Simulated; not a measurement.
**NH (imidogen) at RPA@PBE/6-311G(d,p)**

Aim: the electronic atomisation energy of NH (imidogen) at RPA@PBE/6-311G**, from 3 runs. 

The calculation is run with an electronic-structure code.

56 further runs of the same task are left out: 56 set aside as unsound or not needed.

## (1) Starting point

NH has 2 atoms, charge 0, and is taken as a triplet. SMILES: `[NH]`. Geometry: the measured bond length.

Bond lengths: N1–H2 1.036 Å.

## (2) A single-point energy at RPA@PBE/6-311G(d,p)

Contents of input.yaml:

```yaml
crystal:
  periodic: [false, false, false]
  atoms:
    - {symbol: "N", position_ang: [0.000000, 0.000000, 0.000000]}
    - {symbol: H, position_ang: [0.000000, 0.000000, 1.036210]}
basis:
  gaussian:
    orbitals: 6-311G_st__st_.json
magnetization:
  spin_polarized: true
  initial_magnetization: 2
hamiltonian:
  xc: {name: PBE}
correlation:
  method: rpa
  frozen_orbitals: {H: 0, "N": 1}
accuracy: high
```

The basis set 6-311G** is read from a file made from the Basis Set Exchange's data (not shown).

Started as:

```sh
dft run input.yaml --threads 1 --pin off --max-ram 2610MiB --events-out events.jsonl --progress --plain --runs-dir runs
```

Standard output:

```text
Warning: RAYON_NUM_THREADS=1 ignored (pool sized by the plan → 1); use --threads N
Functional definition: PBE
  name "PBE"
  parameter kappa = 0.804
  parameter beta = 0.06672455060314922
  exchange = pbe_x(kappa = kappa, mu = beta*pi^2/3)
  correlation = pbe_c(beta = beta)
357 factors; integrals over basis functions are off by at most 3.4e-9 eV
mean field evaluation 1: about -1499.9598 eV, gradient 1.6e1 eV
mean field evaluation 2: about -1499.9580 eV, gradient 1.6e1 eV
mean field evaluation 4: about -1501.0539 eV, gradient 8.2e-1 eV
mean field evaluation 8: about -1501.0576 eV, gradient 3.8e-3 eV
mean field evaluation 16: about -1501.0576 eV, gradient 2.6e-8 eV
mean field -1501.05756712 eV, -55.1628481382 hartree, gradient 2.5e-8 eV, S^2 2.004277; 0 other end points of the search recorded, 0 dependent functions left out
1 core orbitals not correlated: weight in the atoms' cores, before any rotation towards them, 1.000 or more for the frozen orbitals, at most 0.000 for the correlated occupied ones
reference -1495.80212494 eV, -54.9697142003 hartree; 4, 2 occupied and 19, 21 virtual orbitals, 357 factors
Total energy: -1501.63960687 eV, -55.1842377046 hartree
```

It took 0.7 s on 1 thread of Arm Neoverse V1, shared host; peak memory 0.094 GiB.

## (3) The H atom at the same level

Contents of job.yaml:

```yaml
crystal:
  periodic: [false, false, false]
  atoms:
    - {symbol: H, position_ang: [0.000000, 0.000000, 0.000000]}
basis:
  gaussian:
    orbitals: 6-311G_st__st_.json
magnetization:
  spin_polarized: true
  initial_magnetization: 1
hamiltonian:
  xc: {name: PBE}
correlation:
  method: rpa
  frozen_orbitals: {H: 0}
accuracy: high
```

The basis set 6-311G** is read from a file made from the Basis Set Exchange's data (not shown).

Started as:

```sh
dft run job.yaml --threads 1 --pin off --max-ram 2610MiB --events-out events.jsonl --progress --plain --runs-dir runs
```

Standard output:

```text
Warning: RAYON_NUM_THREADS=1 ignored (pool sized by the plan → 1); use --threads N
Functional definition: PBE
  name "PBE"
  parameter kappa = 0.804
  parameter beta = 0.06672455060314922
  exchange = pbe_x(kappa = kappa, mu = beta*pi^2/3)
  correlation = pbe_c(beta = beta)
21 factors; integrals over basis functions are off by at most 2.5e-9 eV
mean field evaluation 1: about -13.5915 eV, gradient 5.6e-1 eV
mean field evaluation 2: about -13.5907 eV, gradient 5.6e-1 eV
mean field evaluation 4: about -13.5953 eV, gradient 1.1e-3 eV
mean field evaluation 8: about -13.5953 eV, gradient 2.5e-8 eV
mean field -13.59531715 eV, -0.4996186900 hartree, gradient 1.7e-8 eV, S^2 0.750000; 0 other end points of the search recorded, 0 dependent functions left out
reference -13.58831246 eV, -0.4993612725 hartree; 1, 0 occupied and 5, 6 virtual orbitals, 21 factors
Total energy: -13.97557988 eV, -0.5135930878 hartree
```

It took 0.12 s on 1 thread of Arm Neoverse V1, shared host.

## (4) The N atom at the same level

Contents of job.yaml:

```yaml
crystal:
  periodic: [false, false, false]
  atoms:
    - symbol: "N"
      position_ang: [0.000000, 0.000000, 0.000000]
basis:
  gaussian: {orbitals: 6-311G_st__st_.json}
accuracy: high
hamiltonian: {xc: {name: PBE}}
correlation: {method: rpa, frozen_orbitals: {"N": 1}}
magnetization: {spin_polarized: true, initial_magnetization: 3}
```

The basis set 6-311G** is read from a file made from the Basis Set Exchange's data (not shown).

Started as:

```sh
dft run job.yaml --threads 1 --pin off --max-ram 2610MiB --events-out events.jsonl --progress --plain --runs-dir runs
```

Standard output:

```text
Warning: RAYON_NUM_THREADS=1 ignored (pool sized by the plan → 1); use --threads N
Functional definition: PBE
  name "PBE"
  parameter kappa = 0.804
  parameter beta = 0.06672455060314922
  exchange = pbe_x(kappa = kappa, mu = beta*pi^2/3)
  correlation = pbe_c(beta = beta)
140 factors; integrals over basis functions are off by at most 1.8e-9 eV
mean field evaluation 1: about -1483.4791 eV, gradient 7.8e0 eV
mean field evaluation 2: about -1483.4789 eV, gradient 7.8e0 eV
mean field evaluation 4: about -1483.7329 eV, gradient 4.4e-2 eV
mean field evaluation 8: about -1483.7328 eV, gradient 2.9e-5 eV
mean field -1483.73281561 eV, -54.5261752633 hartree, gradient 3.6e-9 eV, S^2 3.751701; 0 other end points of the search recorded, 0 dependent functions left out
1 core orbitals not correlated: weight in the atoms' cores, before any rotation towards them, 1.000 or more for the frozen orbitals, at most 0.000 for the correlated occupied ones
reference -1480.15670111 eV, -54.3947554795 hartree; 4, 1 occupied and 13, 16 virtual orbitals, 140 factors
Total energy: -1484.38560323 eV, -54.5501647659 hartree
```

Wall time 0.36 s (1 thread of Arm Neoverse V1, shared host).

## (5) What came out

At RPA@PBE/6-311G**, 1 core orbital frozen:

```
                                   quantity         value
                     molecule: total energy  -55.18424 Eh
 molecule: RPA correlation energy (valence)    -214.5 mEh
molecule: ⟨S²⟩ of the reference determinant         2.004
                       H atom: total energy   -0.51359 Eh
             H atom: RPA correlation energy     -14.2 mEh
  H atom: ⟨S²⟩ of the reference determinant         0.750
                       N atom: total energy  -54.55016 Eh
   N atom: RPA correlation energy (valence)    -155.4 mEh
  N atom: ⟨S²⟩ of the reference determinant         3.752
              electronic atomisation energy      3.278 eV
```

**Reading.** Taking the molecule apart into free atoms costs 3.28 eV (76 kcal/mol), before zero-point energy and without spin-orbit coupling.
